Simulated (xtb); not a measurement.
# GFN2-xTB run of C2Cl2GeN2 (Ge(CN)2Cl2)

What is the vertical ionisation energy of C2Cl2GeN2 (Ge(CN)2Cl2) at GFN2-xTB? 

Program for the calculation: xtb 6.7.1.

10 further runs of the same task are left out: 10 set aside as unsound or not needed.

### Step 1. The molecule

The species is C2Cl2GeN2 (7 atoms), meant as a singlet with charge 0. As SMILES, `N#[C][Ge]([Cl])([Cl])[C]#N`. Geometry: a GFN2-xTB relaxation, a rough one for these elements and not checked as a minimum.

Bond lengths: Ge1–C2 1.948 Å, C2–N3 1.142 Å, Ge1–C4 1.948 Å, C4–N5 1.142 Å, Ge1–Cl6 2.095 Å, Ge1–Cl7 2.095 Å. Angles: Ge1–C2–N3 178.0°, C2–Ge1–C4 106.4°, C2–Ge1–Cl6 109.0°, C2–Ge1–Cl7 109.7°, C4–Ge1–Cl6 109.7°, C4–Ge1–Cl7 109.6°, Cl6–Ge1–Cl7 112.3°, Ge1–C4–N5 179.0°.

### Step 2. Energy and forces at GFN2-xTB

File .CHRG:

```
0
```

File .UHF:

```
0
```

File in.coord:

```
$coord angs
    -0.4208700     0.0047500    -0.3088600  Ge
    -0.3900600    -0.0164600     1.6385400  C
    -0.4097300    -0.0153000     2.7803500  N
     1.4389000    -0.0089000    -0.8883600  C
     2.5230800    -0.0185100    -1.2468100  N
    -1.3512100     1.7665600    -0.9572900  Cl
    -1.3901200    -1.7121400    -1.0175700  Cl
$end
```

On the command line:

```console
xtb in.coord --grad --json --gfn 2 | tee run.log
```

The log of the run:

```text
* xtb version 6.7.1
[...]
          :  # basis functions                  46          :
[...]
          :  # electrons                        36          :
[...]
          :  Hamiltonian                  GFN2-xTB          :
[...]
          :  net charge                          0          :
          :  unpaired electrons                  0          :
[...]
   *** convergence criteria satisfied after 14 iterations ***
[...]
         ::                     SUMMARY                     ::
         :::::::::::::::::::::::::::::::::::::::::::::::::::::
         :: total energy             -21.141107743505 Eh    ::
         :: gradient norm              0.001048264467 Eh/a0 ::
         :: HOMO-LUMO gap              4.351690669370 eV    ::
         ::.................................................::
         :: SCC energy               -21.371479224054 Eh    ::
         :: -> isotropic ES            0.003180650791 Eh    ::
         :: -> anisotropic ES          0.000629429751 Eh    ::
         :: -> anisotropic XC          0.030752189795 Eh    ::
         :: -> dispersion             -0.007476496211 Eh    ::
         :: repulsion energy           0.230371480548 Eh    ::
         :: add. restraining           0.000000000000 Eh    ::
         :: total charge               0.000000000000 e     ::
         :::::::::::::::::::::::::::::::::::::::::::::::::::::
[...]
        18        2.0000           -0.4510173             -12.2728 (HOMO)
        19                         -0.2910956              -7.9211 (LUMO)
[...]
     #   Z          covCN         q      C6AA      α(0)
     1  32 Ge       3.417     0.286   171.702    23.822
     2   6 C        1.801     0.076    29.291     8.746
     3   7 N        0.911    -0.139    24.012     7.087
     4   6 C        1.801     0.076    29.281     8.745
     5   7 N        0.911    -0.139    24.004     7.086
     6  17 Cl       0.818    -0.080   101.554    15.416
     7  17 Cl       0.818    -0.079   101.532    15.415
[...]
molecular dipole:
                 x           y           z       tot (Debye)
 q only:       -0.217      -0.003      -0.167
   full:       -0.868       0.006      -0.639       2.738
molecular quadrupole (traceless):
[...]
          | TOTAL ENERGY              -21.141107743505 Eh   |
          | GRADIENT NORM               0.001048264467 Eh/α |
          | HOMO-LUMO GAP               4.351690669370 eV   |
           -------------------------------------------------
[...]
```

Standard error:

```text
normal termination of xtb
```

It took 0.052 s on 1 thread of Intel Xeon Platinum 8375C at 2.90GHz (Ice Lake), shared host.

### Step 3. The doublet cation at the same level

File .CHRG:

```
1
```

File .UHF:

```
1
```

File input.xyz:

```xyz
7
Ge(CN)2Cl2
Ge    -0.420870     0.004750    -0.308860
C     -0.390060    -0.016460     1.638540
N     -0.409730    -0.015300     2.780350
C      1.438900    -0.008900    -0.888360
N      2.523080    -0.018510    -1.246810
Cl    -1.351210     1.766560    -0.957290
Cl    -1.390120    -1.712140    -1.017570
```

On the command line:

```console
xtb input.xyz --grad > out.txt
```

The log of the run:

```text
* xtb version 6.7.1
[...]
          :  # basis functions                  46          :
[...]
          :  # electrons                        35          :
[...]
          :  Hamiltonian                  GFN2-xTB          :
[...]
          :  net charge                          1          :
          :  unpaired electrons                  1          :
[...]
   *** convergence criteria satisfied after 29 iterations ***
[...]
         ::                     SUMMARY                     ::
         :::::::::::::::::::::::::::::::::::::::::::::::::::::
         :: total energy             -20.590060546398 Eh    ::
         :: gradient norm              0.046315219075 Eh/a0 ::
         :: HOMO-LUMO gap              4.344062621208 eV    ::
         ::.................................................::
         :: SCC energy               -20.820432026947 Eh    ::
         :: -> isotropic ES            0.100785947967 Eh    ::
         :: -> anisotropic ES         -0.010727704953 Eh    ::
         :: -> anisotropic XC          0.021220007631 Eh    ::
         :: -> dispersion             -0.006987631353 Eh    ::
         :: repulsion energy           0.230371480548 Eh    ::
         :: add. restraining           0.000000000000 Eh    ::
         :: total charge               1.000000000136 e     ::
         :::::::::::::::::::::::::::::::::::::::::::::::::::::
[...]
        18        1.1087           -0.6495576             -17.6754 (HOMO)
        19                         -0.4899163             -13.3313 (LUMO)
[...]
     #   Z          covCN         q      C6AA      α(0)
     1  32 Ge       3.417     0.294   171.516    23.809
     2   6 C        1.801     0.124    28.141     8.573
     3   7 N        0.911     0.061    20.174     6.496
     4   6 C        1.801     0.124    28.134     8.572
     5   7 N        0.911     0.061    20.177     6.496
     6  17 Cl       0.818     0.167    94.229    14.850
     7  17 Cl       0.818     0.168    94.219    14.849
[...]
molecular dipole:
                 x           y           z       tot (Debye)
 q only:       -0.611       0.009      -0.444
   full:       -1.296       0.018      -0.940       4.069
molecular quadrupole (traceless):
[...]
          | TOTAL ENERGY              -20.590060546398 Eh   |
          | GRADIENT NORM               0.046315219075 Eh/α |
          | HOMO-LUMO GAP               4.344062621208 eV   |
           -------------------------------------------------
[...]
```

Standard error:

```text
normal termination of xtb
```

Run time: 0.056 s. Hardware: 1 thread of Intel Xeon Platinum 8375C at 2.90GHz (Ice Lake), shared host.

### Step 4. What came out

At GFN2-xTB:

| quantity | value |
| --- | --- |
| singlet C2Cl2GeN2: total energy | -21.14111 Eh |
| singlet C2Cl2GeN2: dipole moment | 2.74 D |
| singlet C2Cl2GeN2: HOMO energy | -12.27 eV |
| singlet C2Cl2GeN2: LUMO energy | -7.92 eV |
| singlet C2Cl2GeN2: HOMO–LUMO gap | 4.35 eV |
| singlet C2Cl2GeN2: dispersion energy | -19.63 kJ/mol |
| singlet C2Cl2GeN2: largest force on an atom | 0.038 eV/Å |
| singlet C2Cl2GeN2: mean polarisability (D4 model) | 86.3 bohr³ |
| doublet cation: total energy | -20.59006 Eh |
| doublet cation: HOMO energy (partly filled) | -17.68 eV |
| doublet cation: LUMO energy | -13.33 eV |
| doublet cation: dispersion energy | -18.35 kJ/mol |
| doublet cation: largest force on an atom | 1.247 eV/Å |
| doublet cation: mean polarisability (D4 model) | 83.6 bohr³ |
| vertical ionisation energy (to the doublet cation) | 14.995 eV |

**Reading.** Removing an electron at fixed nuclei costs 14.99 eV (1447 kJ/mol). No empirical shift is applied, and without it xTB methods put this difference several eV too high.
